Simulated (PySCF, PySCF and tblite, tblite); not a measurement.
# C8H15N: a path driven as rotation about a bond, and NMR exchange, part 2 of 2

PySCF and tblite. Atoms count from 0. Earlier steps stand in the parts before.

### Step 7. Shieldings, saddle of leg 1: B3LYP/pcSseg-1

Job settings and geometry (Å):

```
{"job": {"kind": "nmr", "xc": "B3LYP", "basis": "pcSseg-1", "pop": false}, "charge": 0, "multiplicity": 1}
C     -1.847243     0.657217     0.134506
C     -0.613306    -0.249026     0.250929
C     -0.428062    -0.588467     1.735506
C     -0.935483    -1.563025    -0.472336
C      0.648302     0.481155    -0.361338
C      1.271508    -0.238779    -1.572334
C      1.782245     0.741006     0.648529
C      0.284527     1.797702    -0.858600
N      0.083099     2.844055    -1.274173
H     -1.701607     1.590853     0.674034
H     -2.064480     0.893936    -0.905086
H     -2.716070     0.154958     0.555815
H      0.412453    -1.259145     1.892377
H     -0.287215     0.303564     2.339271
H     -1.323518    -1.090139     2.096870
H     -1.174284    -1.399670    -1.519415
H     -1.806526    -2.018202    -0.005222
H     -0.114777    -2.271840    -0.402245
H      2.096187     0.358465    -1.958859
H      1.663897    -1.209660    -1.282689
H      0.553106    -0.368214    -2.376742
H      2.192336    -0.195606     1.016047
H      2.582482     1.290903     0.155143
H      1.442430     1.337959     1.490012
```

The log of the run:

```text
coarse grid: 19056 points
cycle   1  E = -368.3915621449  dE =  8.197e-01  |g| = 6.633e-01  |ddm| = 4.262e+00
cycle   2  E = -368.2374120080  dE =  1.542e-01  |g| = 1.079e+00  |ddm| = 1.481e+00
cycle   3  E = -368.4820123907  dE = -2.446e-01  |g| = 3.028e-01  |ddm| = 9.854e-01
cycle   4  E = -368.5021459041  dE = -2.013e-02  |g| = 4.475e-02  |ddm| = 2.502e-01
cycle   5  E = -368.5025552092  dE = -4.093e-04  |g| = 1.493e-02  |ddm| = 6.282e-02
cycle   6  E = -368.5026086879  dE = -5.348e-05  |g| = 3.024e-03  |ddm| = 1.869e-02
cycle   7  E = -368.5026105797  dE = -1.892e-06  |g| = 9.291e-04  |ddm| = 2.983e-03
final grid: 181240 points
cycle   8  E = -368.5800410827  dE = -8.936e-05  |g| = 8.338e-03  |ddm| = 5.824e-02
cycle   9  E = -368.5800338373  dE =  7.245e-06  |g| = 9.854e-03  |ddm| = 1.538e-02
cycle  10  E = -368.5800582425  dE = -2.441e-05  |g| = 1.363e-03  |ddm| = 9.112e-03
cycle  11  E = -368.5800585367  dE = -2.941e-07  |g| = 7.786e-04  |ddm| = 1.765e-03
cycle  12  E = -368.5800586559  dE = -1.192e-07  |g| = 1.572e-04  |ddm| = 5.650e-04
cycle  13  E = -368.5800586613  dE = -5.403e-09  |g| = 4.278e-05  |ddm| = 1.786e-04
cycle  14  E = -368.5800586617  dE = -3.769e-10  |g| = 1.041e-05  |ddm| = 3.776e-05
converged SCF energy = -368.5800586617

GIAO shielding tensors (ppm)
atom      isotropic    diamagn.    paramagn.     s11        s22        s33       span
  0 C      144.189     247.305    -103.117    120.119    140.868    171.579     51.459
  1 C      147.919     242.708     -94.789    135.639    148.529    159.590     23.950
  2 C      151.267     247.198     -95.931    133.644    143.899    176.260     42.616
  3 C      151.268     247.198     -95.930    133.659    143.896    176.249     42.590
  4 C      145.970     245.299     -99.329    128.512    146.928    162.469     33.957
  5 C      151.736     245.036     -93.299    133.983    146.591    174.635     40.652
  6 C      151.733     245.032     -93.299    133.985    146.580    174.634     40.648
  7 C       52.040     263.203    -211.163    -72.046    -68.938    297.102    369.148
  8 N      -32.992     343.456    -376.448   -185.889   -180.725    267.639    453.528
  9 H       30.082      32.363      -2.281     26.322     28.751     35.173      8.851
 10 H       30.082      32.363      -2.281     26.322     28.751     35.172      8.851
 11 H       30.977      31.516      -0.540     27.168     28.725     37.037      9.868
 12 H       30.745      32.374      -1.629     26.629     29.357     36.249      9.619
 13 H       30.610      32.288      -1.678     26.374     29.318     36.138      9.764
 14 H       31.107      31.610      -0.504     27.266     28.931     37.123      9.857
 15 H       30.610      32.288      -1.678     26.375     29.318     36.138      9.763
 16 H       31.106      31.609      -0.503     27.266     28.931     37.123      9.857
 17 H       30.745      32.375      -1.630     26.630     29.357     36.249      9.619
 18 H       30.577      30.118       0.460     26.684     28.598     36.450      9.767
 19 H       30.628      31.514      -0.886     26.596     29.284     36.004      9.407
 20 H       30.139      31.380      -1.242     25.784     29.233     35.399      9.614
 21 H       30.628      31.515      -0.887     26.596     29.284     36.003      9.407
 22 H       30.577      30.117       0.460     26.683     28.598     36.450      9.767
 23 H       30.139      31.380      -1.241     25.785     29.233     35.400      9.615
```

Wall time 43 s (1 thread of Arm Neoverse V1, shared host); peak memory 1.1 GiB.

This run: HOMO -8.60 eV, LUMO 0.64 eV; dipole 4.00 D.

### Step 8. Barriers, rates and exchange

Job settings and geometry (Å):

```
{"job": {"smiles": "CC(C)(C)C(C)(C)C#N", "charge": 0, "mult": 1, "motion": "rotation", "what": "crowded single bond", "atoms": [1, 4], "drives": [{"terms": [["t", [0, 1, 4, 5], 0.1111111111111111], ["t", [0, 1, 4, 6], 0.1111111111111111], ["t", [0, 1, 4, 7], 0.1111111111111111], ["t", [2, 1, 4, 5], 0.1111111111111111], ["t", [2, 1, 4, 6], 0.1111111111111111], ["t", [2, 1, 4, 7], 0.1111111111111111], ["t", [3, 1, 4, 5], 0.1111111111111111], ["t", [3, 1, 4, 6], 0.1111111111111111], ["t", [3, 1, 4, 7], 0.1111111111111111]], "by": -120, "n": 8}], "study": "path", "level": {"kind": "nmr", "xc": "B3LYP", "basis": "pcSseg-1"}, "fields": [80, 600, 800], "first": 1, "seed": 141, "kind": "path"}, "charge": 0, "multiplicity": 1}
C     -1.856218     0.290090    -0.409875
C     -0.592376    -0.246074     0.275582
C     -0.721927     0.014051     1.782309
C     -0.513900    -1.757043     0.044752
C      0.667340     0.493870    -0.283079
C      0.838726     0.340217    -1.803583
C      1.977716     0.061745     0.395957
C      0.513432     1.913551    -0.023761
N      0.422339     3.037912     0.165526
H     -1.903462     1.375033    -0.341874
H     -1.893999     0.003261    -1.457720
H     -2.739517    -0.119116     0.075827
H      0.071179    -0.475879     2.341471
H     -0.693221     1.080693     1.995431
H     -1.670283    -0.378616     2.142883
H     -0.462527    -1.997170    -1.014014
H     -1.408459    -2.225841     0.449174
H      0.345871    -2.193456     0.546339
H      1.705934     0.911032    -2.131509
H      1.001419    -0.702344    -2.063447
H     -0.027486     0.711818    -2.343472
H      2.177426    -0.988518     0.201003
H      2.805015     0.644652    -0.005573
H      1.945244     0.225896     1.469210
```

The log of the run:

```text
stationary points (kcal/mol above the start)
  n  kind          group   xTB      DFT    lowest mode
  0  minimum      Cs       0.00     0.00     -14.6
  1  saddle       Cs       5.71     8.59     -81.3
  2  minimum      C1      -0.00     0.00      19.8

GFN2-xTB energies: T/K, barrier G, reaction G (kcal/mol), k forward, k back (1/s)
 150.00     6.69     0.06   1.13e+03        686
 200.00     6.96     0.08   2.09e+05   1.27e+05
 250.00     7.25     0.09   4.81e+06   2.91e+06
 298.15     7.54     0.11   3.67e+07   2.22e+07
 350.00     7.87     0.13   1.77e+08   1.06e+08
 400.00     8.20     0.15   5.51e+08   3.31e+08
 500.00     8.87     0.18   2.75e+09   1.65e+09

B3LYP/pcSseg-1 + D3(BJ) energies: T/K, barrier G, reaction G (kcal/mol), k forward, k back (1/s)
 150.00     9.57     0.06     0.0724     0.0441
 200.00     9.83     0.08        150       91.1
 250.00    10.12     0.09   1.47e+04   8.89e+03
 298.15    10.42     0.11   2.86e+05   1.72e+05
 350.00    10.75     0.13   2.82e+06    1.7e+06
 400.00    11.08     0.15   1.48e+07   8.88e+06
 500.00    11.75     0.18   1.52e+08   9.13e+07
```

Barriers by level (kcal/mol; entropies in cal/(mol K)). Zero-point and thermal terms come from xTB in every row. ΔG‡ leaves symmetry out; the rate counts equivalent paths (a factor of 2); effective ΔG‡, where given, is the barrier that would give that rate by Eyring's equation alone:

```tsv
level	ΔE‡	with zero-point	ΔH‡	ΔS‡	ΔG‡ (298 K)	ΔE of reaction	k at 298 K (1/s)	effective ΔG‡
GFN2-xTB	5.71	6.22	5.30	-7.5	7.54	0.00	3.7e+07	7.13
B3LYP/pcSseg-1 + D3(BJ)	8.59	9.10	8.18	-7.5	10.42	0.00	2.9e+05	10.01
```

Sites that the driver pairs across this motion, and where their lines would merge (no couplings; faster rotations or exchange between molecules can average them sooner):

```tsv
nucleus	sites: shielding (ppm)	proton frequency (MHz)	spread (Hz)	coalescence (K)	lines at 298 K
¹³C	C0, C2: 151.6; C3: 157.9	80	125	205	1
¹³C	C0, C2: 151.6; C3: 157.9	600	940	225	1
¹³C	C0, C2: 151.6; C3: 157.9	800	1253	228	1
¹H	H9, H10, H11 and 3 more: 30.54; H15, H16, H17: 30.87	80	26	191	1
¹H	H9, H10, H11 and 3 more: 30.54; H15, H16, H17: 30.87	600	194	209	1
¹H	H9, H10, H11 and 3 more: 30.54; H15, H16, H17: 30.87	800	259	212	1
```

### Step 9. Summary of results

What follows sums up all 2 parts.

```
                         quantity                              value
barrier (B3LYP/pcSseg-1 + D3(BJ))  ΔE‡ 8.6, ΔG‡(298 K) 10.4 kcal/mol
               barrier (GFN2-xTB)                   ΔE‡ 5.7 kcal/mol
                    rate at 298 K                        2.9e+05 s⁻¹
                  end of the path  the start, renumbered or mirrored
            coalescence of ¹³C C0                   228 K at 800 MHz
```

The barrier is 8.6 kcal/mol at the DFT level (xTB: 5.7); with thermal terms and the count of paths the DFT value gives a rate of 2.9e+05 s⁻¹ at 298 K. An error of 1.4 kcal/mol changes that rate tenfold. The ¹³C lines of C0 and its partners, 1253 Hz apart at 800 MHz, merge at 228 K, so by this path alone the exchange at 298 K is fast for them; other paths were not followed.
